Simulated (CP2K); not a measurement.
**C2H7InO2 (SMILES C[O][In]([CH3])[OH]) at GFN1-xTB**

What is the vertical electron affinity of C2H7InO2 at GFN1-xTB? 

The results are computed with CP2K 2026.2.

4 further runs of the same task are left out: 3 that didn't finish, 1 set aside as unsound or not needed.

## 1. Starting point

C2H7InO2: 12 atoms, total charge 0, spin state singlet. As SMILES, `C[O][In]([CH3])[OH]`. Geometry: a GFN2-xTB relaxation, a rough one for these elements and not checked as a minimum. This is one conformer, not always the lowest.

Bond lengths: C1–O2 1.401 Å, O2–In3 2.016 Å, In3–C4 2.227 Å, In3–O5 1.950 Å, C1–H6 1.095 Å, C1–H7 1.096 Å, C1–H8 1.096 Å, C4–H9 1.085 Å, C4–H10 1.083 Å, C4–H11 1.085 Å, O5–H12 0.958 Å. Some angles: C1–O2–In3 127.9°, O2–In3–C4 129.2°, O2–In3–O5 104.5°, C4–In3–O5 126.3°, O2–C1–H6 107.1°, O2–C1–H7 112.0°, O2–C1–H8 112.5°, In3–C4–H9 108.9°, In3–C4–H10 106.4°, In3–C4–H11 108.3°.

## 2. Energy and gradient at GFN1-xTB

Contents of molecule.xyz:

```xyz
12

C     -1.496850    -0.124540     1.686000
O     -0.413270     0.683830     1.318290
In     0.745120     0.531620    -0.324320
C      0.692470    -0.992360    -1.947680
O      1.983120     2.032920    -0.190650
H     -1.787690     0.167230     2.700560
H     -2.358820     0.020740     1.025650
H     -1.240110    -1.189800     1.697200
H     -0.341250    -1.184480    -2.215800
H      1.245270    -0.573860    -2.779040
H      1.169910    -1.895840    -1.582110
H      1.802100     2.524530     0.611890
```

Contents of calc.inp:

```
&GLOBAL
  PROJECT calc
  RUN_TYPE ENERGY_FORCE
  PRINT_LEVEL MEDIUM
&END
&FORCE_EVAL
  METHOD QS
  &DFT
    &QS
      METHOD XTB
      EPS_DEFAULT 1.0E-10
      &XTB
        GFN_TYPE 1
        CHECK_ATOMIC_CHARGES F
      &END
    &END
    # no periodic images
    &POISSON
      PERIODIC NONE
      POISSON_SOLVER ANALYTIC
    &END
    # SCF settings
    &SCF
      SCF_GUESS ATOMIC
      EPS_SCF 1.0E-06
      MAX_SCF 30
      &OT
        MINIMIZER CG
        PRECONDITIONER FULL_SINGLE_INVERSE
      &END
      &OUTER_SCF
        EPS_SCF 1.0E-06
        MAX_SCF 10
      &END
    &END
    # extra output
    &PRINT
      &MOMENTS
        PERIODIC F
        REFERENCE COM
        MAX_MOMENT 1
      &END
      &MO_CUBES
        NLUMO 5
        NHOMO -1
        WRITE_CUBE F
      &END
      &HIRSHFELD OFF
      &END
    &END
  &END
  &SUBSYS
    &CELL
      ABC 16.3 16.4 17.5
      PERIODIC NONE
    &END
    &TOPOLOGY
      COORD_FILE_NAME molecule.xyz
      COORD_FILE_FORMAT XYZ
      &CENTER_COORDINATES
      &END
    &END
  &END
  &PRINT
    &FORCES ON
    &END
  &END
&END
```

Command:

```
$ OMP_NUM_THREADS=1 cp2k.psmp -i calc.inp > calc.out 2>&1
```

Standard output:

```text
CP2K| version string:                                       CP2K version 2026.2
[...]
 GLOBAL| Method name                                                        CP2K
[...]
 GLOBAL| Run type                                                   ENERGY_FORCE
[...]
                             - Atoms:                                         12
[...]
                             - Spherical basis functions:                     39
[...]
 Number of electrons:                                                         30
[...]
     1 OT CG       0.80E-01    0.0     0.12605891       -18.5830272229 -1.86E+01
[...]
    17 OT CG       0.71E-01    0.0     0.00000062       -18.9000650334 -6.51E-11
  *** SCF run converged in    17 steps ***
[...]
 TB_DIPOLE| Moment [Debye]         -0.89034726      -2.39493400      -1.62251176
 TB_DIPOLE| Derivative [a.u.]       0.00000000       0.00000000       0.00000000
[...]
 ENERGY| Total FORCE_EVAL ( QS ) energy [hartree]            -18.900065033379907
 FORCES| Atomic forces [hartree/bohr]
 FORCES|   Atom     x               y               z               |f|
 FORCES|      1  2.31301607E-03  3.73867170E-03  2.87180127E-03   5.25118577E-03
 FORCES|      2  3.34547932E-03  2.04724311E-03 -1.67131231E-03   4.26341660E-03
 FORCES|      3 -6.27164297E-03 -1.63762177E-02 -1.05333186E-02   2.04564125E-02
 FORCES|      4  3.42769064E-04  1.10462395E-02  1.27011937E-02   1.68361878E-02
 FORCES|      5  7.92864735E-03  7.05056228E-03 -1.83239872E-03   1.07671520E-02
 FORCES|      6 -3.28924543E-03 -1.30171193E-03  2.86463205E-03   4.55189040E-03
 FORCES|      7 -4.01279359E-03 -9.89892243E-04 -1.62221177E-03   4.44004167E-03
 FORCES|      8 -9.17710056E-04 -4.17093996E-03  2.40071732E-04   4.27744858E-03
 FORCES|      9  7.21486776E-04 -9.38064408E-04 -1.37137587E-03   1.81140271E-03
 FORCES|     10  9.53167684E-05 -1.61628052E-03 -3.04517558E-03   3.44884652E-03
 FORCES|     11 -2.52643379E-04 -9.72479557E-04 -1.32153349E-03   1.66011925E-03
 FORCES|     12 -2.67992862E-06  2.48286969E-03  2.71962761E-03   3.68252949E-03
 FORCES| Sum    -5.66597279E-17  3.00107161E-16  6.41847686E-17
[...]
```

Run time: 0.74 s. Hardware: 1 thread of Arm Neoverse N1, shared host; peak memory 0.15 GiB.

## 3. The doublet anion

molecule.xyz is that of step 2.

Contents of gas.inp:

```
&global
   project_name gas
   run_type ENERGY_FORCE
   print_level MEDIUM
&end global

&force_eval
   method Quickstep
   &dft
      charge -1
      multiplicity 2
      unrestricted_kohn_sham T
      &qs
         method XTB
         eps_default 1.0E-10
         &xtb
            gfn_type 1
            check_atomic_charges F
         &end xtb
      &end qs
      &poisson
         periodic NONE
         poisson_solver ANALYTIC
      &end poisson
      &scf
         scf_guess ATOMIC
         eps_scf 1.0E-06
         max_scf 80
         &diagonalization
            algorithm STANDARD
         &end diagonalization
         &mixing
            method DIRECT_P_MIXING
            alpha 0.4
         &end mixing
      &end scf
      &print
         &moments
            periodic F
            reference COM
            max_moment 1
         &end moments
         &mo ON
            energies T
            occupation_numbers T
            ndigits 6
            &each
               qs_scf 0
            &end each
            add_last NUMERIC
         &end mo
         &hirshfeld OFF
         &end hirshfeld
      &end print
   &end dft
   &subsys
      &cell
         abc 16.3 16.4 17.5
         periodic NONE
      &end cell
      &topology
         coord_file_name molecule.xyz
         coord_file_format XYZ
         &center_coordinates
         &end center_coordinates
      &end topology
   &end subsys
   &print
      &forces ON
      &end forces
   &end print
&end force_eval
```

Command:

```
$ OMP_NUM_THREADS=1 cp2k.psmp -i gas.inp > gas.out 2>&1
```

Standard output:

```text
CP2K| version string:                                       CP2K version 2026.2
[...]
 GLOBAL| Method name                                                        CP2K
[...]
 GLOBAL| Run type                                                   ENERGY_FORCE
[...]
                             - Atoms:                                         12
[...]
                             - Spherical basis functions:                     39
[...]
 Number of electrons:                                                         16
[...]
     1 P_Mix/Diag. 0.40E+00    0.0     0.54983206       -18.7668887612 -1.88E+01
[...]
    15 DIIS/Diag.  0.40E-06    0.0     0.00000027       -19.0506573996 -9.00E-12
  *** SCF run converged in    15 steps ***
[...]
 TB_DIPOLE| Moment [Debye]         -0.90081076      -0.87956368       0.04636758
 TB_DIPOLE| Derivative [a.u.]       0.00000000       0.00000000       0.00000000
[...]
 ENERGY| Total FORCE_EVAL ( QS ) energy [hartree]            -19.050657399597522
 FORCES| Atomic forces [hartree/bohr]
 FORCES|   Atom     x               y               z               |f|
 FORCES|      1  1.06275756E-02  1.43496194E-02  5.67703052E-03   1.87372788E-02
 FORCES|      2 -3.79873536E-02  6.28578005E-04  4.76883373E-02   6.09722204E-02
 FORCES|      3 -6.23153222E-03 -1.41797334E-02 -9.70179863E-03   1.82762614E-02
 FORCES|      4 -4.80996545E-04 -4.47399791E-02 -4.81007040E-02   6.56930347E-02
 FORCES|      5  5.11772724E-02  5.91909295E-02  2.77891877E-03   7.82968820E-02
 FORCES|      6 -8.78651680E-03 -3.73989557E-03  7.70493746E-03   1.22701165E-02
 FORCES|      7 -6.83885911E-03 -1.55401279E-03 -2.64344329E-03   7.49484770E-03
 FORCES|      8 -9.47530846E-04 -7.09694580E-03  6.10395115E-05   7.16018018E-03
 FORCES|      9 -1.68112439E-04 -7.66012489E-04 -1.29288309E-03   1.51214537E-03
 FORCES|     10  1.63835850E-04 -1.41853902E-03 -3.52452015E-03   3.80280652E-03
 FORCES|     11  1.29518092E-04 -1.72414036E-03 -5.62628584E-04   1.81823702E-03
 FORCES|     12 -6.57300382E-04  1.05013157E-03  1.91571413E-03   2.28139885E-03
 FORCES| Sum    -4.40077662E-16  9.54097912E-18 -1.64365049E-16
[...]
```

Run time: 0.54 s. Hardware: 1 thread of Arm Neoverse N1, shared host; peak memory 0.15 GiB.

## 4. What came out

At GFN1-xTB:

| quantity | value |
| --- | --- |
| singlet C2H7InO2: total energy | -18.90007 Eh |
| singlet C2H7InO2: dipole moment (from atomic charges alone) | 3.03 D |
| singlet C2H7InO2: HOMO energy | -11.14 eV |
| singlet C2H7InO2: dispersion energy | -8.07 kJ/mol |
| singlet C2H7InO2: largest force on an atom | 1.052 eV/Å |
| doublet anion: total energy | -19.05066 Eh |
| doublet anion: HOMO energy (highest over α and β) | -1.40 eV |
| doublet anion: dispersion energy | -8.07 kJ/mol |
| doublet anion: largest force on an atom | 4.026 eV/Å |
| vertical electron affinity (to the doublet anion) | 4.098 eV |

At fixed nuclei the extra electron is bound by 4.10 eV (94 kcal/mol). The largest force (singlet C2H7InO2) is 1.05 eV/Å: the shape isn't a stationary point for this species at this level. A minimal valence basis can't be trusted even for the sign of an electron affinity. No empirical shift is applied, and without it xTB methods put this difference several eV too high. The dipole (singlet C2H7InO2) comes from point charges on the atoms alone, without atomic dipoles, so it is partial.
